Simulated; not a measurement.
## NiO2 under changes of volume

One of the cells (10.443 Å³/atom); the others are scaled copies at fixed shape and fractional positions:

```
Ni O
1.0
     2.79878    0.00000    0.00000
    -1.39939    2.42382    0.00000
     0.00000    0.00000    4.61827
Ni O
1 2
Direct
  0.00000 0.00000 0.50000
  0.33333 0.66667 0.29396
  0.66667 0.33333 0.70604
```

The cell comes from a database or a generator and needn't be the stable form of this composition.

| Item | Value |
| --- | --- |
| Program | unnamed code |
| Functional | PBEsol |
| Potentials or basis | built-in PAW |
| Cutoff | 420 eV (not typed: the program's choice for these potentials) |
| k mesh | 11 × 11 × 6 |
| Occupations | fermi-dirac, width 0.05 eV |
| Spin | collinear spin, ferromagnetic start |
| Starting moments | [1.0, 0.0, 0.0] μB |

```tsv
volume (Å³/atom)	energy over the lowest point (meV/atom)	pressure (GPa)	gap on the mesh (eV)	largest force (eV/Å)
9.816	9.70	8.5	0.96	0.401
10.025	1.85	3.6	0.93	0.084
10.234	0.00	-0.7	0.91	0.207
10.443	3.48	-4.6	0.89	0.475
10.652	?	?	?	?
10.861	24.32	-11.1	0.85	0.947
11.070	40.66	-13.9	0.83	1.156
```

Question: What does the run at 10.652 Å³/atom give?

Answer: Energy over the lowest point 11.73 meV/atom; pressure -8.0 GPa; gap on the mesh 0.87 eV; largest force 0.721 eV/Å.

Worked out: A Birch-Murnaghan fit of order 3 (a polynomial in V^(-2/3)) to the other rows has its minimum at 10.20 Å³/atom with B0 = V·E''(V) = 204 GPa and B' = 4.5 at fixed shape and positions, which overstates the stiffness. It gives 11.77 meV/atom at 10.652 Å³/atom, against the run's 11.73, and -dE/dV = -8.0 GPa, against -8.0. A straight line through the other rows of the gap, of slope -1.05 eV per unit of ln V, gives 0.87 eV, against the run's 0.87.

Energies are extrapolated to zero smearing.

Caveats: odd divisions of the mesh miss points on the zone boundary, where band edges often lie, so the gap on the mesh can be too wide; the PAW data sets come from PBE, with cores solved anew for the run's functional, which leaves a small shift of forces and pressure; the starting moments weren't kept; forces of over 1 eV/Å show positions far from the minimum, so gaps and moduli don't describe the material at rest (some runs).

A mesh can miss the band edges.

Time and hardware: 7 timed runs behind this (PBEsol single point; inputs of 3 atoms) took 5.7 to 7.9 s of wall time each (median 6.2 s), on one thread of Intel Xeon at 2.3 GHz. Launch command: `dft run input.yaml --threads 1 --pin off --max-ram 3584MiB --backend cpu --events-out ev --progress --plain --runs-dir out`. The hosts were shared with other jobs. The program was a development build.
